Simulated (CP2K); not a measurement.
**SnH4 (SMILES [SnH4]): AM1**

What is the vertical ionisation energy of SnH4 at AM1? 

The results are computed with CP2K 2026.2.

**1. The structure to begin with**

SnH4 has 5 atoms, charge 0, and is taken as a singlet. SMILES: `[SnH4]`. The coordinates come from a PBE0-D4/def2-TZVP relaxation.

Bond lengths: Sn1–H2 1.704 Å, Sn1–H3 1.704 Å, Sn1–H4 1.704 Å, Sn1–H5 1.704 Å. Angles: H2–Sn1–H3 109.5°, H2–Sn1–H4 109.5°, H2–Sn1–H5 109.5°, H3–Sn1–H4 109.5°, H3–Sn1–H5 109.5°, H4–Sn1–H5 109.5°.

**2. A single-point energy at AM1**

run.inp

```
&GLOBAL
    PROJECT_NAME run
    RUN_TYPE ENERGY
    PRINT_LEVEL MEDIUM
&END
&FORCE_EVAL
    METHOD QS
    &DFT
        &QS
            METHOD AM1
            EPS_DEFAULT 1.0E-10
            &SE
                &COULOMB
                    CUTOFF [angstrom] 50
                    RC_RANGE [angstrom] 0
                &END
                &EXCHANGE
                    CUTOFF [angstrom] 50
                    RC_RANGE [angstrom] 0
                &END
            &END
        &END
        &POISSON
            PERIODIC NONE
            POISSON_SOLVER ANALYTIC
        &END
        &SCF
            SCF_GUESS ATOMIC
            EPS_SCF 1.0E-06
            MAX_SCF 100
            ADDED_MOS 4
            &DIAGONALIZATION
                ALGORITHM STANDARD
            &END
            &MIXING
                METHOD DIRECT_P_MIXING
                ALPHA 0.4
            &END
        &END
        &PRINT
            &MOMENTS
                PERIODIC F
                REFERENCE COM
                MAX_MOMENT 1
            &END
            &MO ON
                ENERGIES T
                OCCUPATION_NUMBERS T
                NDIGITS 6
                &EACH
                    QS_SCF 0
                &END
                ADD_LAST NUMERIC
            &END
            &HIRSHFELD OFF
            &END
        &END
    &END
    &SUBSYS
        &CELL
            ABC 10.4 10.4 10.6
            PERIODIC NONE
        &END
        &COORD
            SCALED T
            Sn   0.53400000   0.47836490   0.50800142
            H    0.61322019   0.39629856   0.62336934
            H    0.38365000   0.51715433   0.55923726
            H    0.52276538   0.38465144   0.37663066
            H    0.61635000   0.61534856   0.47274858
        &END
    &END
&END
```

Command:

```bash
$ OMP_NUM_THREADS=1 cp2k.psmp run.inp > run.out
```

The log of the run:

```text
CP2K| version string:                                       CP2K version 2026.2
[...]
 GLOBAL| Method name                                                        CP2K
[...]
 GLOBAL| Run type                                                         ENERGY
[...]
                             - Atoms:                                          5
[...]
                             - Spherical basis functions:                      8
[...]
 Number of electrons:                                                          8
[...]
     1 P_Mix/Diag. 0.40E+00    0.0     0.76711630        -3.5653782187 -3.57E+00
[...]
    12 DIIS/Diag.  0.30E-07    0.0     0.00000013        -5.0139172657 -9.55E-09
  *** SCF run converged in    12 steps ***
  Core-core repulsion energy [eV]:                            142.19584741974765
  Core Hamiltonian energy [eV]:                              -177.77930965970532
  Two-electron integral energy [eV]:                         -201.70433020541552
  Electronic energy [eV]:                                    -278.63147476241312
  Total energy [eV]:                                         -136.43562734266541
  Atomic reference energy [eV]:                               138.44277559831457
  Heat of formation [kcal/mol]:                                46.28594202233692
[...]
 SE_DIPOLE| Moment [Debye]         -0.00018436      -0.00007650      -0.00024792
 SE_DIPOLE| Derivative [a.u.]       0.00000000       0.00000000       0.00000000
 ENERGY| Total FORCE_EVAL ( QS ) energy [hartree]             -5.013917265725267
[...]
```

Wall time 0.2 s (1 thread of Arm Neoverse V2, shared host).

**3. The doublet cation at the same level**

qs.inp

```
&GLOBAL
   PROJECT qs
   RUN_TYPE ENERGY
   PRINT_LEVEL MEDIUM
&END
&FORCE_EVAL
   METHOD QUICKSTEP
   &DFT
      CHARGE 1
      MULTIPLICITY 2
      SPIN_POLARIZED T
      &QS
         METHOD AM1
         EPS_DEFAULT 1.0E-10
         &SE
            &COULOMB
               CUTOFF [angstrom] 50
               RC_RANGE [angstrom] 0
            &END
            &EXCHANGE
               CUTOFF [angstrom] 50
               RC_RANGE [angstrom] 0
            &END
         &END
      &END
      &POISSON
         PERIODIC NONE
         POISSON_SOLVER ANALYTIC
      &END
      &SCF
         SCF_GUESS ATOMIC
         EPS_SCF 1.0E-06
         MAX_SCF 100
         ADDED_MOS 4
         &DIAGONALIZATION
            ALGORITHM STANDARD
         &END
         &MIXING
            METHOD DIRECT_P_MIXING
            ALPHA 0.4
         &END
      &END
      &PRINT
         &MOMENTS
            PERIODIC F
            REFERENCE COM
            MAX_MOMENT 1
         &END
         &MO ON
            ENERGIES T
            OCCUPATION_NUMBERS T
            NDIGITS 6
            &EACH
               QS_SCF 0
            &END
            ADD_LAST NUMERIC
         &END
         &HIRSHFELD OFF
         &END
      &END
   &END
   &SUBSYS
      &CELL
         ABC 10.4 10.4 10.6
         PERIODIC NONE
      &END
      &COORD
         SCALED T
         Sn   0.53400000   0.47836490   0.50800142
         H    0.61322019   0.39629856   0.62336934
         H    0.38365000   0.51715433   0.55923726
         H    0.52276538   0.38465144   0.37663066
         H    0.61635000   0.61534856   0.47274858
      &END
   &END
&END
```

Command:

```bash
$ OMP_NUM_THREADS=1 cp2k.psmp qs.inp > qs.out
```

The log of the run:

```text
CP2K| version string:                                       CP2K version 2026.2
[...]
 GLOBAL| Method name                                                        CP2K
[...]
 GLOBAL| Run type                                                         ENERGY
[...]
                             - Atoms:                                          5
[...]
                             - Spherical basis functions:                      8
[...]
 Number of electrons:                                                          4
[...]
     1 P_Mix/Diag. 0.40E+00    0.0     0.38912210        -3.2516789944 -3.25E+00
[...]
    79 DIIS/Diag.  0.45E-07    0.0     0.00000013        -4.5884415270  2.84E-09
  *** SCF run converged in    79 steps ***
  Core-core repulsion energy [eV]:                            142.19584741974765
  Core Hamiltonian energy [eV]:                              -160.74492204375852
  Two-electron integral energy [eV]:                         -212.61753814355799
  Electronic energy [eV]:                                    -267.05369111553750
  Total energy [eV]:                                         -124.85784369578985
  Atomic reference energy [eV]:                               138.44277559831457
  Heat of formation [kcal/mol]:                               313.27599675206085
[...]
 SE_DIPOLE| Moment [Debye]         -0.00050543      -0.00026068      -0.00038007
 SE_DIPOLE| Derivative [a.u.]       0.00000000       0.00000000       0.00000000
 ENERGY| Total FORCE_EVAL ( QS ) energy [hartree]             -4.588441527045185
[...]
```

Run time: 0.3 s. Hardware: 1 thread of Arm Neoverse V2, shared host.

**4. Summary of results**

Level: AM1.

| quantity | value |
| --- | --- |
| singlet SnH4: total energy | -5.01392 Eh |
| singlet SnH4: dipole moment | 0.00 D |
| singlet SnH4: HOMO energy | -11.75 eV |
| singlet SnH4: LUMO energy | 0.05 eV |
| singlet SnH4: HOMO–LUMO gap | 11.80 eV |
| singlet SnH4: heat of formation | 46.3 kcal/mol |
| doublet cation: total energy | -4.58844 Eh |
| doublet cation: HOMO energy (highest over α and β) | -17.12 eV |
| doublet cation: LUMO energy (lowest over α and β) | -11.40 eV |
| doublet cation: heat of formation | 313.3 kcal/mol |
| vertical ionisation energy (to the doublet cation) | 11.578 eV |

What this shows: The vertical ionisation energy comes to 11.58 eV (267 kcal/mol). Mulliken charges (singlet SnH4) run from -0.15 on H4 to +0.59 on Sn1. Mulliken charges (doublet cation) run from +0.05 on H4 to +0.81 on Sn1.
